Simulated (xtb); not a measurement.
# GFN1-xTB run of CH4ClNOSi (SMILES O/C(Cl)=N/[SiH3])

Aim: ionisation and attachment energies of CH4ClNOSi. 

Program for the calculation: xtb 6.7.1 later snapshot.

5 further runs of the same task are left out: 5 set aside as unsound or not needed.

## (1) The structure to begin with

CH4ClNOSi has 9 atoms, charge 0, and is taken as a singlet. SMILES: `O/C(Cl)=N/[SiH3]`. Geometry: optimised at GFN2-xTB. This is one conformer, not always the lowest.

Bond lengths: O1–C2 1.324 Å, C2–Cl3 1.759 Å, C2–N4 1.232 Å, N4–Si5 1.729 Å, O1–H6 0.969 Å, Si5–H7 1.460 Å, Si5–H8 1.460 Å, Si5–H9 1.461 Å. Some angles: O1–C2–Cl3 108.5°, O1–C2–N4 125.4°, Cl3–C2–N4 126.1°, C2–N4–Si5 135.8°, C2–O1–H6 110.3°, N4–Si5–H7 102.8°, N4–Si5–H8 102.7°, N4–Si5–H9 115.0°, H7–Si5–H8 112.9°, H7–Si5–H9 111.5°.

## (2) Ionisation and attachment energies at GFN1-xTB

mol.coord reads:

```
$coord
     -2.881133141388      2.935198205814      2.046214345006  o
     -1.237581639017      1.110629837965      1.568000251908  c
     -0.483429737202     -0.404514774237      4.429366858033  cl
     -0.389604835114      0.576517646101     -0.532600410965  n
      1.708425800229     -1.629397453697     -1.718157889771  si
     -3.332853274219      3.803111620332      0.498490854415  h
      3.644393523125     -0.056521708388     -2.897895012114  h
      0.174043776078     -3.001319722914     -3.555840956925  h
      2.797739527508     -3.333703650975      0.162384165889  h
$end
```

Started as:

```
$ xtb -u 0 --vipea --gfn 2 --acc 0.1 -- mol.coord | tee out.txt
```

What it wrote:

```text
* xtb version 6.7.1
[...]
          :  # basis functions                  40          :
[...]
          :  # electrons                        30          :
[...]
          :  Hamiltonian                  GFN1-xTB          :
[...]
          :  net charge                          0          :
          :  unpaired electrons                  0          :
[...]
   *** convergence criteria satisfied after 12 iterations ***
[...]
         ::                     SUMMARY                     ::
         :::::::::::::::::::::::::::::::::::::::::::::::::::::
         :: total energy             -18.305434130078 Eh    ::
         :: gradient norm              0.044968943276 Eh/a0 ::
         :: HOMO-LUMO gap              4.349055311446 eV    ::
         ::.................................................::
         :: SCC energy               -18.436858833866 Eh    ::
         :: -> electrostatic           0.060158575423 Eh    ::
         :: repulsion energy           0.134716207886 Eh    ::
         :: dispersion energy         -0.003291504098 Eh    ::
         :: halogen bond corr.         0.000000000000 Eh    ::
         :: add. restraining           0.000000000000 Eh    ::
         :: total charge              -0.000000000000 e     ::
         :::::::::::::::::::::::::::::::::::::::::::::::::::::
[...]
        16        1.0000           -0.0308074              -0.8383 (HOMO)
        17                          0.0015577               0.0424 (LUMO)
[...]
     #   Z sym  total        # sym  WBO       # sym  WBO       # sym  WBO
 ---------------------------------------------------------------------------
     1   8      1.967 --     2      0.994     6      0.880
     2   6      3.416 --     4      1.412     1      0.994     3      0.866
                             5      0.130
     3  17      1.036 --     2      0.866
     4   7      3.209 --     5      1.615     2      1.412
     5  14      4.666 --     4      1.615     9      0.948     8      0.945
                             7      0.945     2      0.130
     6   1      0.929 --     1      0.880
     7   1      0.989 --     5      0.945
     8   1      0.989 --     5      0.945
     9   1      0.992 --     5      0.948
 ---------------------------------------------------------------------------
[...]
          | TOTAL ENERGY              -18.457093456261 Eh   |
          | GRADIENT NORM               0.214181846609 Eh/α |
          | HOMO-LUMO GAP               0.880697504572 eV   |
           -------------------------------------------------
[...]
```

Standard error:

```text
normal termination of xtb
```

Run time: 0.046 s. Hardware: 1 thread of Arm Neoverse V1, shared host.

## (3) Results

Level: GFN1-xTB.

```
                                  quantity         value
                              total energy  -18.30543 Eh
                         dispersion energy  -8.64 kJ/mol
vertical ionisation energy (program's own)       9.93 eV
vertical electron affinity (program's own)      -0.72 eV
```
